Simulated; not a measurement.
# The first electron to leave Db¹⁶⁺

Aim: remove one electron from each of the outer sub-shells of Db¹⁶⁺ ([Hg] 5f(5/2: 6, 7/2: 1) 6p(1/2: 2, 3/2: 0)) in turn, let the ion relax, and find the cheapest removal. The parent's configuration is the lowest that an earlier search found at this level.

Method: Dirac Kohn-Sham, BLYP, spin-unpolarised, spherical densities, finite nucleus. Code: a radial shooting solver on a logarithmic mesh, Libxc functionals.

3 further runs of the same task are left out: 3 set aside as unsound or not needed.

## 1. What is computed

```
element            : dubnium (Z = 105)
charge             : +16
electrons          : 89
configuration      : [Hg] 5f(5/2: 6, 7/2: 1) 6p(1/2: 2, 3/2: 0)
nuclear rms radius : 5.9599 fm
```

In the logs a row gives level, spin channel, occupation and eigenvalue; Etot, Ekin, Encl (electron-nucleus), Eh (Hartree) and Exc are energies, all in hartree; err is the last residual, it the number of iterations.

A shell typed twice in an input gives the lower j, then the higher j.

## 2. The parent, Db¹⁶⁺

From an earlier run at this level the parent has E = -39640.151179 hartree and these outer levels (eV):

```csv
level,occupation,energy (eV)
5p3/2,4,-639.04
5d3/2,4,-505.64
5d5/2,6,-484.27
6s1/2,2,-364.10
6p1/2,2,-329.20
5f5/2,6,-326.63
5f7/2,1,-322.00
6p3/2,0,-289.99
```

## 3. Remove 5f7/2: [Hg] 5f(5/2: 6, 7/2: 0) 6p(1/2: 2, 3/2: 0)

Settings of this run:

```text
Z 105
configuration [Hg] 5f6 5f0 6p2 6p0
relativity Dirac
functional b88,lyp
spin unpolarised
j_filling energy
nucleus finite rms 5.9599 fm
c 137.035999084
```

The log of the run:

```text
1s1/2   1   2.0000       -5933.18466566
2s1/2   1   2.0000       -1179.79648493
2p1/2   1   2.0000       -1145.99774485
2p3/2   1   4.0000        -867.71634842
3s1/2   1   2.0000        -319.92013526
3p1/2   1   2.0000        -303.81537691
3p3/2   1   4.0000        -237.52306467
3d3/2   1   4.0000        -212.26117174
3d5/2   1   6.0000        -200.06148987
4s1/2   1   2.0000         -97.31423068
4p1/2   1   2.0000         -89.64403228
4p3/2   1   4.0000         -71.20762569
4d3/2   1   4.0000         -59.17974414
4d5/2   1   6.0000         -56.00829158
4f5/2   1   6.0000         -40.19378658
4f7/2   1   8.0000         -39.28479150
5s1/2   1   2.0000         -33.07538361
5p1/2   1   2.0000         -29.76239948
5p3/2   1   4.0000         -24.60024411
5d3/2   1   4.0000         -19.67996025
5d5/2   1   6.0000         -18.88387586
5f5/2   1   6.0000         -13.04518013
5f7/2   1   0.0000         -12.86924979
6s1/2   1   2.0000         -14.29419453
6p1/2   1   2.0000         -12.98761052
6p3/2   1   0.0000         -11.48250935
Etot -39627.80183502175
Ekin 53045.5818566633
Encl -105310.58472790779
Eh 13240.919411537718
Exc -603.7183753149842
err 7.088041780251595e-09
it 15
```

E − E(parent) = 336.04 eV.

## 4. Remove 5f5/2: [Hg] 5f(5/2: 5, 7/2: 1) 6p(1/2: 2, 3/2: 0)

Input: that of step 3 with these lines changed.

```diff
@@ -1,3 +1,3 @@
 Z 105
-configuration [Hg] 5f6 5f0 6p2 6p0
+configuration [Hg] 5f5 5f1 6p2 6p0
 relativity Dirac
```

The log of the run:

```text
1s1/2   1   2.0000       -5933.20101269
2s1/2   1   2.0000       -1179.81341001
2p1/2   1   2.0000       -1146.01455758
2p3/2   1   4.0000        -867.73327527
3s1/2   1   2.0000        -319.93550822
3p1/2   1   2.0000        -303.83102867
3p3/2   1   4.0000        -237.53794795
3d3/2   1   4.0000        -212.27685919
3d5/2   1   6.0000        -200.07699130
4s1/2   1   2.0000         -97.32675721
4p1/2   1   2.0000         -89.65659300
4p3/2   1   4.0000         -71.21999220
4d3/2   1   4.0000         -59.19213978
4d5/2   1   6.0000         -56.02062736
4f5/2   1   6.0000         -40.20610234
4f7/2   1   8.0000         -39.29704860
5s1/2   1   2.0000         -33.08512945
5p1/2   1   2.0000         -29.77195422
5p3/2   1   4.0000         -24.60840060
5d3/2   1   4.0000         -19.68753997
5d5/2   1   6.0000         -18.89108231
5f5/2   1   5.0000         -13.05124629
5f7/2   1   1.0000         -12.87515560
6s1/2   1   2.0000         -14.29754469
6p1/2   1   2.0000         -12.99066855
6p3/2   1   0.0000         -11.48490013
Etot -39627.62582450845
Ekin 53045.09932641442
Encl -105308.9068409449
Eh 13239.877573221642
Exc -603.695883199619
err 7.07464299596849e-09
it 15
```

E − E(parent) = 340.83 eV.

## 5. Remove 6p1/2: [Hg] 5f(5/2: 6, 7/2: 1) 6p(1/2: 1, 3/2: 0)

Input: that of step 4 with these lines changed.

```diff
@@ -1,3 +1,3 @@
 Z 105
-configuration [Hg] 5f5 5f1 6p2 6p0
+configuration [Hg] 5f6 5f1 6p1 6p0
 relativity Dirac
```

The log of the run:

```text
1s1/2   1   2.0000       -5933.03775834
2s1/2   1   2.0000       -1179.58711365
2p1/2   1   2.0000       -1145.80119210
2p3/2   1   4.0000        -867.50298676
3s1/2   1   2.0000        -319.66497575
3p1/2   1   2.0000        -303.56321912
3p3/2   1   4.0000        -237.26703533
3d3/2   1   4.0000        -212.00651559
3d5/2   1   6.0000        -199.80508796
4s1/2   1   2.0000         -97.07257352
4p1/2   1   2.0000         -89.40223362
4p3/2   1   4.0000         -70.97058543
4d3/2   1   4.0000         -58.94138719
4d5/2   1   6.0000         -55.77102317
4f5/2   1   6.0000         -39.94969885
4f7/2   1   8.0000         -39.04143526
5s1/2   1   2.0000         -32.86562008
5p1/2   1   2.0000         -29.55555001
5p3/2   1   4.0000         -24.41265257
5d3/2   1   4.0000         -19.50204637
5d5/2   1   6.0000         -18.71197581
5f5/2   1   6.0000         -12.89405672
5f7/2   1   1.0000         -12.72095239
6s1/2   1   2.0000         -14.19967016
6p1/2   1   1.0000         -12.90071781
6p3/2   1   0.0000         -11.41378549
Etot -39627.65264595973
Ekin 53038.85423477628
Encl -105322.29996352454
Eh 13259.945008692046
Exc -604.1519259035172
err 1.1732326699745667e-09
it 15
```

E − E(parent) = 340.10 eV.

## 6. Remove 6s1/2: [Xe] 4f14 5d10 5f(5/2: 6, 7/2: 1) 6s1 6p(1/2: 2, 3/2: 0)

Input: that of step 5 with these lines changed.

```diff
@@ -1,3 +1,3 @@
 Z 105
-configuration [Hg] 5f6 5f1 6p1 6p0
+configuration [Xe] 4f14 5d10 5f6 5f1 6s1 6p2 6p0
 relativity Dirac
```

The log of the run:

```text
1s1/2   1   2.0000       -5933.05601589
2s1/2   1   2.0000       -1179.61258023
2p1/2   1   2.0000       -1145.82457285
2p3/2   1   4.0000        -867.52851086
3s1/2   1   2.0000        -319.69431015
3p1/2   1   2.0000        -303.59213021
3p3/2   1   4.0000        -237.29661224
3d3/2   1   4.0000        -212.03600868
3d5/2   1   6.0000        -199.83476956
4s1/2   1   2.0000         -97.10341305
4p1/2   1   2.0000         -89.43299698
4p3/2   1   4.0000         -71.00135929
4d3/2   1   4.0000         -58.97222784
4d5/2   1   6.0000         -55.80185920
4f5/2   1   6.0000         -39.98070640
4f7/2   1   8.0000         -39.07244342
5s1/2   1   2.0000         -32.89518257
5p1/2   1   2.0000         -29.58490977
5p3/2   1   4.0000         -24.44077031
5d3/2   1   4.0000         -19.52924213
5d5/2   1   6.0000         -18.73865063
5f5/2   1   6.0000         -12.91836597
5f7/2   1   1.0000         -12.74496822
6s1/2   1   1.0000         -14.21722242
6p1/2   1   2.0000         -12.91712934
6p3/2   1   0.0000         -11.42721398
Etot -39626.35312088649
Ekin 53036.85322070203
Encl -105316.56830548489
Eh 13257.446943635177
Exc -604.0849797388078
err 1.1639726938606842e-09
it 15
```

E − E(parent) = 375.46 eV.

## 7. Results

```csv
case,final configuration,Δ-SCF (eV),−ε of the level emptied (eV)
remove 5f7/2,"[Hg] 5f(5/2: 6, 7/2: 0) 6p(1/2: 2, 3/2: 0)",336.04,322.00
remove 6p1/2,"[Hg] 5f(5/2: 6, 7/2: 1) 6p(1/2: 1, 3/2: 0)",340.10,329.20
remove 5f5/2,"[Hg] 5f(5/2: 5, 7/2: 1) 6p(1/2: 2, 3/2: 0)",340.83,326.63
remove 6s1/2,"[Xe] 4f14 5d10 5f(5/2: 6, 7/2: 1) 6s1 6p(1/2: 2, 3/2: 0)",375.46,364.10
```

In words: Removal from 5f7/2 costs least (336.04 eV), ahead of 6p1/2 (340.10 eV). 5f7/2 is also the highest occupied level of the parent.

Cost: 5 timed runs behind this took 0.24 s of wall time each, on one thread (processor not recorded).
